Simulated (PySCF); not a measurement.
# One shape, several levels: triplet BBr2Cl

We compute a comparison of 6 runs (U-revPBE/6-31G*, U-wB97M-V/6-31G*, UB2PLYP/6-31G*, UB3LYP/6-31G*, UBLYP/6-31G*, UM06-2X/6-31G*) of triplet BBr2Cl. The job is set up through a Python script.

Program for the calculation: PySCF 2.14.0.

1 further run of the same task is left out (set aside as unsound or not needed).

## (1) The molecule

The species is BBr2Cl (4 atoms), meant as a triplet with charge 0. As SMILES of the parent species, `ClB(Br)Br`. The coordinates come from a PBE0-D4/def2-TZVP relaxation. That shape belongs to the parent species and isn't relaxed for this state.

Bond lengths: Cl1–B2 1.732 Å, B2–Br3 1.899 Å, B2–Br4 1.899 Å. Angles: Cl1–B2–Br3 120.0°, Cl1–B2–Br4 120.0°, Br3–B2–Br4 119.9°.

## (2) The energy at U-revPBE/6-31G(d) (spherical functions) (run 1)

The input, mol.xyz:

```xyz
4

Cl    -0.203300    -1.644940     0.633550
B     -0.004820    -0.039040     0.015030
Br     1.283490     1.123730     0.785650
Br    -1.075360     0.560270    -1.434250
```

The input, run.py:

```python
from pyscf import gto, dft

system = gto.M(
    atom='mol.xyz',
    spin=2,
    max_memory=1860,
    charge=0,
    verbose=4,
    basis='6-31g*',
)

ks = dft.UKS(system)
ks.xc = 'revpbe'
ks.conv_tol = 1e-10
ks.grids.level = 5
ks.kernel()
if not ks.converged:
    ks = ks.newton().run(ks.mo_coeff, ks.mo_occ)

e_final = ks.e_tot
print('E(%s) = %.9f' % ('REVPBE', e_final))
```

On the command line:

```sh
OMP_NUM_THREADS=1 python run.py
```

Output:

```text
PySCF version 2.14.0

[... 67 lines left out ...]
[... the frontier-level lines of each cycle are left out ...]
[... 17 lines left out ...]
[... 17 lines left out ...]
[... 17 lines left out ...]
[... 1 line left out ...]
cycle= 12 E= -5632.13884757565  delta_E= -2.53e-10  |g|= 4.02e-06  |ddm|= 3.71e-05


cycle= 13 E= -5632.13884757566  delta_E= -1.73e-11  |g|= 1.05e-06  |ddm|= 7.92e-06


Extra cycle  E= -5632.13884757564  delta_E= 2.36e-11  |g|= 3.93e-06  |ddm|= 1.3e-05
converged SCF energy = -5632.13884757564  <S^2> = 2.0038849  2S+1 = 3.0025888
E(REVPBE) = -5632.138847576
```

It took 42 s on 1 thread of Arm Neoverse V1, shared host; peak memory 0.53 GiB.

## (3) The energy at U-wB97M-V/6-31G(d) (spherical functions) (run 2)

mol.xyz is that of step 2.

The input, run.py:

```python
from pyscf import gto, dft

mol = gto.M(
    atom='mol.xyz',
    basis='6-31g*',
    max_memory=1860,
    verbose=4,
    spin=2,
)

calc0 = dft.UKS(mol)
calc0.xc = 'wb97m-v'
calc0.conv_tol = 1e-10
calc0.nlcgrids.level = 1
calc0.grids.level = 5
calc0.kernel()
if not calc0.converged:
    calc0 = calc0.newton().run(calc0.mo_coeff, calc0.mo_occ)

etot = calc0.e_tot
print(f'total energy: {etot:.8f} hartree')
```

On the command line:

```sh
OMP_NUM_THREADS=1 python run.py
```

Output:

```text
PySCF version 2.14.0

[... 63 lines left out ...]
WARN: HOMO -0.0169826394290755 >= LUMO -0.362470367733485
[... 9 lines left out ...]
WARN: HOMO -0.197395852501309 >= LUMO -0.202597105829461
[... 54 lines left out ...]
converged SCF energy = -5632.3257445754  <S^2> = 2.0066874  2S+1 = 3.004455
total energy: -5632.32574458 hartree
```

It took 2.8 min on 1 thread of Arm Neoverse V1, shared host; peak memory 0.53 GiB.

Runs 3 to 5 aren't shown in full; the table further down has their settings and results.

## (4) The energy at UM06-2X/6-31G(d) (spherical functions) (run 6)

Changes to mol.xyz since step 3:

```diff
@@ -1,3 +1,3 @@
 4
-
+BBr2Cl
 Cl    -0.203300    -1.644940     0.633550
```

The input, job.py:

```python
from pyscf import gto, dft

mol = gto.M(
    atom='mol.xyz',
    basis='6-31g*',
    charge=0,
    verbose=3,
    spin=2,
    max_memory=1860,
)

mf = dft.UKS(mol, xc='m06-2x')
mf.grids.level = 5
mf.conv_tol = 1e-10
mf.kernel()
if not mf.converged:
    mf = mf.newton().run(mf.mo_coeff, mf.mo_occ)

etot = mf.e_tot
print('E(%s) = %.9f' % ('M06-2X', etot))
```

On the command line:

```sh
OMP_NUM_THREADS=1 python job.py
```

Output:

```text
WARN: HOMO -0.0548262247349802 >= LUMO -0.350138528879469

WARN: HOMO -0.173324262609197 >= LUMO -0.254139288027999

WARN: HOMO -0.162705804800273 >= LUMO -0.243835232051194

WARN: HOMO -0.16623732849113 >= LUMO -0.240123513124486

WARN: HOMO -0.168086794651693 >= LUMO -0.240070817826605

WARN: HOMO -0.167987949316083 >= LUMO -0.240165203841981

WARN: HOMO -0.168322602497056 >= LUMO -0.240107873452753

WARN: HOMO -0.168293708751658 >= LUMO -0.240078791873383

WARN: HOMO -0.1683257962391 >= LUMO -0.240114391040117

WARN: HOMO -0.168325681106794 >= LUMO -0.240117241797123

WARN: HOMO -0.168328892880158 >= LUMO -0.240125878777767

WARN: HOMO -0.168333321731224 >= LUMO -0.240128046880257

WARN: HOMO -0.168335475930082 >= LUMO -0.240128693815097

WARN: HOMO -0.168336883767026 >= LUMO -0.240129918175175

WARN: HOMO -0.16833675208604 >= LUMO -0.240130235083858

WARN: HOMO -0.168337125765741 >= LUMO -0.240130373333499

converged SCF energy = -5632.66556635421  <S^2> = 2.0093169  2S+1 = 3.0062049
E(M06-2X) = -5632.665566354
```

It took 92 s on 1 thread of Arm Neoverse V1, shared host; peak memory 0.53 GiB.

## (5) Overview of the runs

```csv
run,level,nlc grid,frozen core orbitals,energy (Eh),dipole moment (D),HOMO energy (eV),⟨S²⟩,wall time
1,U-revPBE/6-31G* (spherical functions),–,–,-5632.138848,0.74,-2.56,2.004,42 s
2,U-wB97M-V/6-31G* (spherical functions),1,–,-5632.325745,1.56,-5.50,2.007,2.8 min
3,UB2PLYP/6-31G* (spherical functions),–,24,-5631.681371,1.74,-4.66,2.014,48 s
4,UB3LYP/6-31G* (spherical functions),–,–,-5632.723826,0.94,-3.44,2.006,47 s
5,UBLYP/6-31G* (spherical functions),–,–,-5632.696186,0.68,-2.34,2.003,41 s
6,UM06-2X/6-31G* (spherical functions),–,–,-5632.665566,1.38,-4.58,2.009,92 s
```

## (6) Outcome

| quantity | value |
| --- | --- |
| run 6: total energy | -5632.66557 Eh |
| run 6: dipole moment | 1.38 D |
| run 6: HOMO energy (highest over α and β) | -4.58 eV |
| run 6: ⟨S²⟩ | 2.009 |

**Reading.** The dipole moment (its size) runs from 0.68 D (UBLYP/6-31G*) to 1.74 D (UB2PLYP/6-31G*). A double hybrid's value is that of its SCF part. Totals of different functionals can't be ranked against each other. All runs together took 7.3 min, the longest 2.8 min.
